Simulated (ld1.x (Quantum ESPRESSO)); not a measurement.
**Ni: generating and testing a TM potential**

Do these settings give a usable potential? It is generated, then checked for transferability, scattering, ghosts and hardness.

Method: ld1.x (Quantum ESPRESSO) 7.5, PBE, scalar-relativistic.

### Step 1. Starting point

The settings as typed:

| Quantity | Value |
| --- | --- |
| element | nickel (Ni, Z = 28) |
| type | norm-conserving Troullier–Martins (Kleinman–Bylander form) |
| frozen core | [Ar] |
| valence charge | 10 |
| reference configuration | 3d9 4s1 4p0 |
| partial waves | 4p (bound, empty): rc 2.70 bohr; 3d (bound): rc 1.35 bohr; 4s (bound): rc 1.80 bohr |
| local potential | the s channel |
| core correction | a·sin(br)/r model core inside 0.65 bohr |

An earlier all-electron run gives the scale for the radii.

All-electron outer shells of the reference configuration (PBE, scalar-relativistic, ld1.x):

```tsv
shell	level (eV)	outermost node (bohr)	outermost maximum (bohr)
3s	-106.01	0.30	0.64
3p	-66.47	0.27	0.65
3d	-4.64	–	0.64
4s	-4.49	0.93	2.35
4p	-0.75	1.02	3.69
```

### Step 2. The generation run

Contents of Ni.in:

```
 &input
   title='Ni', zed=28., rel=1, dft='PBE', iswitch=3,
   config='[Ar] 3d9 4s1 4p0',
   nld=3, rlderiv=2.95, eminld=-2.0, emaxld=5.0, deld=0.02
 /
 &inputp
   pseudotype=2, tm=.true., lloc=0,
   nlcc=.true., rcore=0.65,
   file_pseudopw='Ni.UPF', file_wfcaegen='ae.wfc', file_wfcncgen='nc.wfc', file_beta='beta', file_chi='chi'
 /
3
4P  2  1   0.00   0.00  2.70  2.70  0.0
3D  3  2   9.00   0.00  1.35  1.35  0.0
4S  1  0   1.00   0.00  1.80  1.80  0.0
 &test
   configts(1)='3d9 4s1 4p0'
 /
```

The run is started by

```console
$ ld1.x < Ni.in > Ni.out
```

What the program wrote to Ni.out (without the banner and most projector matrices):

```text
     Program LD1 v.7.5
     --------------------------- All-electron run ----------------------------

     Ni
     scalar relativistic calculation

     atomic number is 28.00
     dft =PBE   lsd =0 sic =0 latt =0  beta=0.20 tr2=1.0E-14
     Exchange-correlation= PBE
                           (   1   4   3   4   0   0   0)
     mesh =1195 r(mesh) =  98.77016 a.u. xmin = -7.00 dx = 0.01250
     1 Ry =  13.60569312 eV, c = 137.03599908

     n l     nl                  e(Ry)          e(Ha)          e(eV)
     1 0     1S 1( 2.00)      -603.2211      -301.6105     -8207.2406
     2 0     2S 1( 2.00)       -71.7555       -35.8778      -976.2834
     2 1     2P 1( 6.00)       -61.6794       -30.8397      -839.1916
     3 0     3S 1( 2.00)        -7.7914        -3.8957      -106.0080
     3 1     3P 1( 6.00)        -4.8854        -2.4427       -66.4695
     3 2     3D 1( 9.00)        -0.3414        -0.1707        -4.6443
     4 0     4S 1( 1.00)        -0.3302        -0.1651        -4.4922
     4 1     4P 1( 0.00)        -0.0553        -0.0276        -0.7523

     final scf error:  4.9E-15 reached in  30 iterations

     Etot =   -3041.194656 Ry,   -1520.597328 Ha,  -41377.561212 eV

     Ekin =    3083.380159 Ry,    1541.690080 Ha,   41951.524230 eV
     Encl =   -7308.443617 Ry,   -3654.221809 Ha,  -99436.441061 eV
     Eh   =    1310.778648 Ry,     655.389324 Ha,   17834.052030 eV
     Exc  =    -126.909845 Ry,     -63.454923 Ha,   -1726.696411 eV

     normalization and overlap integrals

     s(1S/1S) =  1.000000  <r> =   0.0541  <r2> =    0.0039  r(max) =   0.0353
     s(2S/2S) =  1.000000  <r> =   0.2449  <r2> =    0.0708  r(max) =   0.2055
     s(2P/2P) =  1.000000  <r> =   0.2153  <r2> =    0.0569  r(max) =   0.1641
     s(3S/3S) =  1.000000  <r> =   0.7430  <r2> =    0.6384  r(max) =   0.6410
     s(3P/3P) =  1.000000  <r> =   0.7841  <r2> =    0.7278  r(max) =   0.6491
     s(3D/3D) =  1.000000  <r> =   1.1115  <r2> =    1.7744  r(max) =   0.6410
     s(4S/4S) =  1.000000  <r> =   3.0183  <r2> =   10.7675  r(max) =   2.3521
     s(4P/4P) =  1.000000  <r> =   5.1647  <r2> =   33.0168  r(max) =   3.6888

     ------------------------ End of All-electron run ------------------------

     --------------------- Generating NC pseudopotential ---------------------

      Generating local pot.: lloc=0, matching radius rcloc =   1.8000

      Computing core charge for nlcc:

       r > 0.66 : true rho core
       r < 0.66 : rho core = a sin(br)/r    a=  22.14  b=   3.22

      Integrated core pseudo-charge :   9.10

      Wfc   4P  rcut= 2.699  Using Troullier-Martins method

      Wfc   3D  rcut= 1.340  Using Troullier-Martins method

     ------------------- End of pseudopotential generation -------------------

     [... the all-electron block is printed once more ...]


     Computing logarithmic derivative in   2.96408
     Computing logarithmic derivative in   2.96408
     Computing the partial wave expansion
       no projector for channel:   0
     R is outside the sphere for l=    1 j= 0.00
     R is outside the sphere for l=    2 j= 0.00

     ---------------------- Testing the pseudopotential ----------------------

     Ni
     scalar relativistic calculation

     atomic number is 28.00   valence charge is 10.00
     dft =PBE   lsd =0 sic =0 latt =0  beta=0.20 tr2=1.0E-14
     mesh =1195 r(mesh) =  98.77016 xmin = -7.00 dx = 0.01250

     n l     nl             e AE (Ry)        e PS (Ry)    De AE-PS (Ry)
     3 2     3D   1( 9.00)       -0.34135       -0.34135        0.00000
     1 0     4S   1( 1.00)       -0.33017       -0.33017        0.00000
     2 1     4P   1( 0.00)       -0.05529       -0.05529       -0.00000

     eps = 9.5E-15  iter =  9

     Etot =   -3041.194656 Ry,   -1520.597328 Ha,  -41377.561212 eV
     Etotps =   -94.764551 Ry,     -47.382275 Ha,   -1289.337396 eV

     Ekin =     117.470999 Ry,      58.735500 Ha,    1598.274368 eV
     Encl =    -118.684369 Ry,     -59.342185 Ha,   -1614.783105 eV
     Ehrt =      75.397048 Ry,      37.698524 Ha,    1025.829098 eV
     Ecxc =     -37.035134 Ry,     -18.517567 Ha,    -503.888663 eV
     (Ecc =     -17.852007 Ry,      -8.926003 Ha,    -242.888928 eV)
     Epseu=    -131.913095 Ry,     -65.956548 Ha,   -1794.769095 eV

     ---------------------- End of pseudopotential test ----------------------
```

It took 1.5 s on 1 thread of Neoverse-V1, shared host. (Generation and the later configuration tests together.)

Partial waves on a coarse radial grid (AE all-electron, PS pseudo):

```
r (bohr)    4s AE   4s PS
   0.135   0.1367  0.0184
   0.270   0.0384  0.0378
   0.405  -0.1694  0.0594
   0.540  -0.2510  0.0844
   0.675  -0.2123  0.1142
   0.810  -0.1083  0.1501
   0.945   0.0183  0.1936
   1.080   0.1435  0.2453
   1.215   0.2560  0.3048
   1.350   0.3516  0.3692
   1.485   0.4295  0.4335
   1.620   0.4909  0.4912
   1.755   0.5374  0.5374
   1.890   0.5712  0.5712
   2.025   0.5940  0.5940
   2.160   0.6076  0.6076
   2.295   0.6135  0.6135
   2.430   0.6129  0.6129
   2.565   0.6072  0.6072
   2.700   0.5973  0.5973
   2.835   0.5840  0.5840
   2.970   0.5680  0.5680
   3.105   0.5501  0.5501
   3.240   0.5306  0.5306
   3.375   0.5101  0.5101
   3.510   0.4890  0.4890
```

### Step 3. Configuration tests

Contents of Ni.test.in:

```
 &input
   title='Ni', zed=28., rel=1, dft='PBE', iswitch=2,
   config='[Ar] 3d9 4s1 4p0'
 /
 &test
   file_pseudo='Ni.UPF', nconf=8,
   configts(1)='3d9 4s1 4p0',
   configts(2)='3d8 4s2 4p0',
   configts(3)='3d8 4s1 4p0',
   configts(4)='3d8 4s0 4p0',
   configts(5)='3d8.5 4s1.5 4p0',
   configts(6)='3d8 4s1 4p1',
   configts(7)='3d8 4s1.5 4p0',
   configts(8)='3d6 4s0 4p0'
 /
```

The run is started by

```console
$ ld1.x < Ni.test.in > Ni.test.out
```

Ni.test.out, the pseudopotential blocks, each with the warnings that came before it:

```text
     ---------------------- Testing the pseudopotential ----------------------

     Ni
     scalar relativistic calculation

     atomic number is 28.00   valence charge is 10.00
     dft =PBE   lsd =0 sic =0 latt =0  beta=0.20 tr2=1.0E-14
     mesh =1195 r(mesh) =  98.77016 xmin = -7.00 dx = 0.01250

     n l     nl             e AE (Ry)        e PS (Ry)    De AE-PS (Ry)
     3 2     3D   1( 9.00)       -0.34135       -0.34135        0.00000
     1 0     4S   1( 1.00)       -0.33017       -0.33017        0.00000
     2 1     4P   1( 0.00)       -0.05529       -0.05529       -0.00000

     eps = 5.7E-15  iter = 10

     Etot =   -3041.194656 Ry,   -1520.597328 Ha,  -41377.561212 eV
     Etotps =   -94.764550 Ry,     -47.382275 Ha,   -1289.337388 eV

     Ekin =     117.471000 Ry,      58.735500 Ha,    1598.274377 eV
     Encl =    -118.684369 Ry,     -59.342184 Ha,   -1614.783102 eV
     Ehrt =      75.397048 Ry,      37.698524 Ha,    1025.829094 eV
     Ecxc =     -37.035134 Ry,     -18.517567 Ha,    -503.888662 eV
     (Ecc =     -17.852007 Ry,      -8.926003 Ha,    -242.888928 eV)
     Epseu=    -131.913095 Ry,     -65.956548 Ha,   -1794.769095 eV

     ---------------------- End of pseudopotential test ----------------------

     ---------------------- Testing the pseudopotential ----------------------

     Ni
     [...]
     n l     nl             e AE (Ry)        e PS (Ry)    De AE-PS (Ry)
     3 2     3D   1( 8.00)       -0.65222       -0.69144        0.03922  !
     1 0     4S   1( 2.00)       -0.41473       -0.41103       -0.00369
     2 1     4P   1( 0.00)       -0.09004       -0.08761       -0.00243

     eps = 8.9E-15  iter = 18

     Etot =   -3041.077413 Ry,   -1520.538706 Ha,  -41375.966038 eV
     Etotps =   -94.628660 Ry,     -47.314330 Ha,   -1287.488508 eV
     dEtot_ae =       0.117243 Ry
     dEtot_ps =       0.135890 Ry,   Delta E=      -0.018647 Ry

     [...]
     ---------------------- End of pseudopotential test ----------------------

     ---------------------- Testing the pseudopotential ----------------------

     Ni
     [...]
     n l     nl             e AE (Ry)        e PS (Ry)    De AE-PS (Ry)
     3 2     3D   1( 8.00)       -1.31740       -1.35557        0.03817  !
     1 0     4S   1( 1.00)       -0.96899       -0.96650       -0.00249
     2 1     4P   1( 0.00)       -0.55731       -0.55367       -0.00364

     eps = 7.4E-15  iter = 11

     Etot =   -3040.392221 Ry,   -1520.196111 Ha,  -41366.643535 eV
     Etotps =   -93.946813 Ry,     -46.973406 Ha,   -1278.211505 eV
     dEtot_ae =       0.802434 Ry
     dEtot_ps =       0.817737 Ry,   Delta E=      -0.015303 Ry

     [...]
     ---------------------- End of pseudopotential test ----------------------

     ---------------------- Testing the pseudopotential ----------------------

     Ni
     [...]
     n l     nl             e AE (Ry)        e PS (Ry)    De AE-PS (Ry)
     3 2     3D   1( 8.00)       -2.08483       -2.12662        0.04179  !
     1 0     4S   1( 0.00)       -1.59120       -1.59457        0.00338
     2 1     4P   1( 0.00)       -1.10409       -1.10334       -0.00075

     eps = 6.8E-15  iter =  7

     Etot =   -3039.116953 Ry,   -1519.558476 Ha,  -41349.292622 eV
     Etotps =   -92.671374 Ry,     -46.335687 Ha,   -1260.858275 eV
     dEtot_ae =       2.077703 Ry
     dEtot_ps =       2.093176 Ry,   Delta E=      -0.015473 Ry

     [...]
     ---------------------- End of pseudopotential test ----------------------

     ---------------------- Testing the pseudopotential ----------------------

     Ni
     [...]
     n l     nl             e AE (Ry)        e PS (Ry)    De AE-PS (Ry)
     3 2     3D   1( 8.50)       -0.48391       -0.49877        0.01486  !
     1 0     4S   1( 1.50)       -0.37029       -0.36787       -0.00242
     2 1     4P   1( 0.00)       -0.07149       -0.07023       -0.00125

     eps = 4.8E-15  iter = 18

     Etot =   -3041.164337 Ry,   -1520.582168 Ha,  -41377.148706 eV
     Etotps =   -94.730284 Ry,     -47.365142 Ha,   -1288.871180 eV
     dEtot_ae =       0.030319 Ry
     dEtot_ps =       0.034266 Ry,   Delta E=      -0.003947 Ry

     [...]
     ---------------------- End of pseudopotential test ----------------------

     ---------------------- Testing the pseudopotential ----------------------

     Ni
     [...]
     n l     nl             e AE (Ry)        e PS (Ry)    De AE-PS (Ry)
     3 2     3D   1( 8.00)       -0.79458       -0.83717        0.04259  !
     1 0     4S   1( 1.00)       -0.50585       -0.50428       -0.00158
     2 1     4P   1( 1.00)       -0.15545       -0.15379       -0.00166

     eps = 5.0E-15  iter = 19

     Etot =   -3040.739645 Ry,   -1520.369823 Ha,  -41371.370482 eV
     Etotps =   -94.291433 Ry,     -47.145716 Ha,   -1282.900301 eV
     dEtot_ae =       0.455010 Ry
     dEtot_ps =       0.473117 Ry,   Delta E=      -0.018107 Ry

     [...]
     ---------------------- End of pseudopotential test ----------------------

     ---------------------- Testing the pseudopotential ----------------------

     Ni
     [...]
     n l     nl             e AE (Ry)        e PS (Ry)    De AE-PS (Ry)
     3 2     3D   1( 8.00)       -0.97032       -1.00864        0.03833  !
     1 0     4S   1( 1.50)       -0.68198       -0.67841       -0.00357
     2 1     4P   1( 0.00)       -0.31049       -0.30697       -0.00352

     eps = 1.9E-15  iter = 14

     Etot =   -3040.804182 Ry,   -1520.402091 Ha,  -41372.248545 eV
     Etotps =   -94.357252 Ry,     -47.178626 Ha,   -1283.795816 eV
     dEtot_ae =       0.390474 Ry
     dEtot_ps =       0.407298 Ry,   Delta E=      -0.016824 Ry

     [...]
     ---------------------- End of pseudopotential test ----------------------

     Warning: n=3, l=2 expected 0 nodes, found 1
     ---------------------- Testing the pseudopotential ----------------------

     Ni
     [...]
     n l     nl             e AE (Ry)        e PS (Ry)    De AE-PS (Ry)
     3 2     3D   1( 6.00)       -5.03277       -5.27403        0.24126  !
     1 0     4S   1( 0.00)       -3.43415       -3.49384        0.05970  !
     2 1     4P   1( 0.00)       -2.75178       -2.75588        0.00409

     eps = 1.8E-15  iter =  7

     Etot =   -3032.132874 Ry,   -1516.066437 Ha,  -41254.269391 eV
     Etotps =   -85.415157 Ry,     -42.707578 Ha,   -1162.132414 eV
     dEtot_ae =       9.061782 Ry
     dEtot_ps =       9.349393 Ry,   Delta E=      -0.287612 Ry

     [...]
     ---------------------- End of pseudopotential test ----------------------
```

Energies count from the reference configuration 3d9 4s1 4p0; the error is all-electron less pseudo. A star marks tests that logged a warning.

```tsv
valence configuration	charge	ΔE all-electron (eV)	error AE − PS (meV)
3d8 4s2 4p0	0	1.595	-254
3d8 4s1 4p0	+1	10.918	-208
3d8 4s0 4p0	+2	28.269	-211
3d8.5 4s1.5 4p0	0	0.413	-54
3d8 4s1 4p1	0	6.191	-246
3d8 4s1.5 4p0	+0.5	5.313	-229
3d6 4s0 4p0 *	+4	123.292	-3913
```

### Step 4. Does it scatter like the atom?

Taken from the files of the generation run. The phase is arctan(r·u′/u) with u = r·R, unwrapped, with energies in Ry. A pole is an energy at which the radial function vanishes at the test radius. The pseudo phase is shifted by a multiple of π to meet the all-electron one at the reference energy. Levels narrower than the energy grid can be missing from the poles. The last column is the largest difference on the grid between −1 and +1 Ry.

| channel | radius (bohr) | reference (Ry) | poles AE | poles PS | window around the reference with phases within 0.05 rad (Ry) | largest difference near zero (rad) |
| --- | --- | --- | --- | --- | --- | --- |
| s | 2.96 | -0.33 | 0.69 | 0.68 | below 2.1 | 0.005 |
| p | 2.96 | -0.06 | 1.55 | 1.54 | below 3.8 | 0.002 |
| d | 2.96 | -0.34 | -0.28, 3.15 | -0.28, 3.76 | below 0.6 | 0.108 |

Phases (rad) along the scan:

```
E (Ry)    d AE    d PS    p AE    p PS
 -2.00   1.346   1.347   1.313   1.313
 -1.52   1.317   1.317   1.269   1.268
 -1.04   1.267   1.269   1.192   1.192
 -0.56   1.095   1.100   1.026   1.025
 -0.08  -1.821  -1.815   0.450   0.450
  0.40  -2.027  -2.003  -0.928  -0.930
  0.88  -2.413  -2.306  -1.379  -1.381
  1.36  -3.585  -3.214  -1.532  -1.535
  1.84  -4.327  -4.154  -1.620  -1.623
  2.32  -4.553  -4.460  -1.693  -1.698
  2.80  -4.659  -4.588  -1.778  -1.786
  3.28  -4.729  -4.662  -1.919  -1.935
  3.76  -4.789  -4.713  -2.293  -2.336
  4.24  -4.855  -4.755  -3.556  -3.598
  4.72  -4.953  -4.795  -4.282  -4.279
```

### Step 5. Plane-wave convergence, by spherical Bessel functions

This step uses the generator's waves and projectors in a separate script. Basis: spherical Bessel functions vanishing at 20 bohr, q² up to the cutoff; potential fixed at the reference.

All-electron valence levels (Ry): 4p -0.0553, 3d -0.3413, 4s -0.3302. The lowest levels of each channel (Ry) by cutoff; the last column sums, over occupied levels, occupation times the distance from the level at 400 Ry. A positive value at high cutoff is not a bound level.

```
cutoff (Ry)     p #1     d #1     s #1    f #1  Σ f·Δε (mRy)
          8  -0.0549   0.0616  -0.3258  0.1114        3630.6
         18  -0.0552   0.0616  -0.3285  0.1114        3627.9
         35  -0.0552   0.0615  -0.3300  0.1114        3625.6
         55  -0.0552   0.0607  -0.3301  0.1114        3618.9
         80  -0.0552  -0.1303  -0.3302  0.1114        1899.7
        120  -0.0552  -0.3358  -0.3302  0.1114          49.8
        140  -0.0552  -0.3408  -0.3302  0.1114           5.2
        200  -0.0552  -0.3411  -0.3302  0.1114           2.1
        260  -0.0552  -0.3413  -0.3302  0.1114           0.4
        350  -0.0552  -0.3413  -0.3302  0.1114           0.0
        400  -0.0552  -0.3413  -0.3302  0.1114           0.0
```

The sum stays within 10 mRy from 140 Ry and within 1 mRy from 260 Ry. The sum leaves out empty levels, which can need more. Ghost test: no level below the all-electron spectrum of its channel (p, d, s, f tested).

### Step 6. Outcome

| quantity | value |
| --- | --- |
| cutoffs for 10 and 1 mRy, occupied levels | 140 Ry and 260 Ry |
| bound ghosts | none found |
| largest test error (AE − PS) | -3913 meV, for 3d6 4s0 4p0 (this test logged a warning) |
| largest phase difference near zero energy, channels read | 0.108 rad |

**Reading.** By total energies transferability is poor: the largest error is 3913 meV on 123.3 eV, for 3d6 4s0 4p0. That test lies far up in energy; among those under 40 eV, nearer to bonding, the largest error is 254 meV. It counts as very hard, with 140 Ry needed at the looser tolerance. The slowest occupied level is 3d: taken alone it needs 140 Ry to come within 1 mRy, against 21 Ry for 4s. The Bessel-basis test finds no level below the valence levels. Of the channels read, d scatters worst near zero energy, by up to 0.11 rad. All of this concerns the isolated atom, not yet a solid.
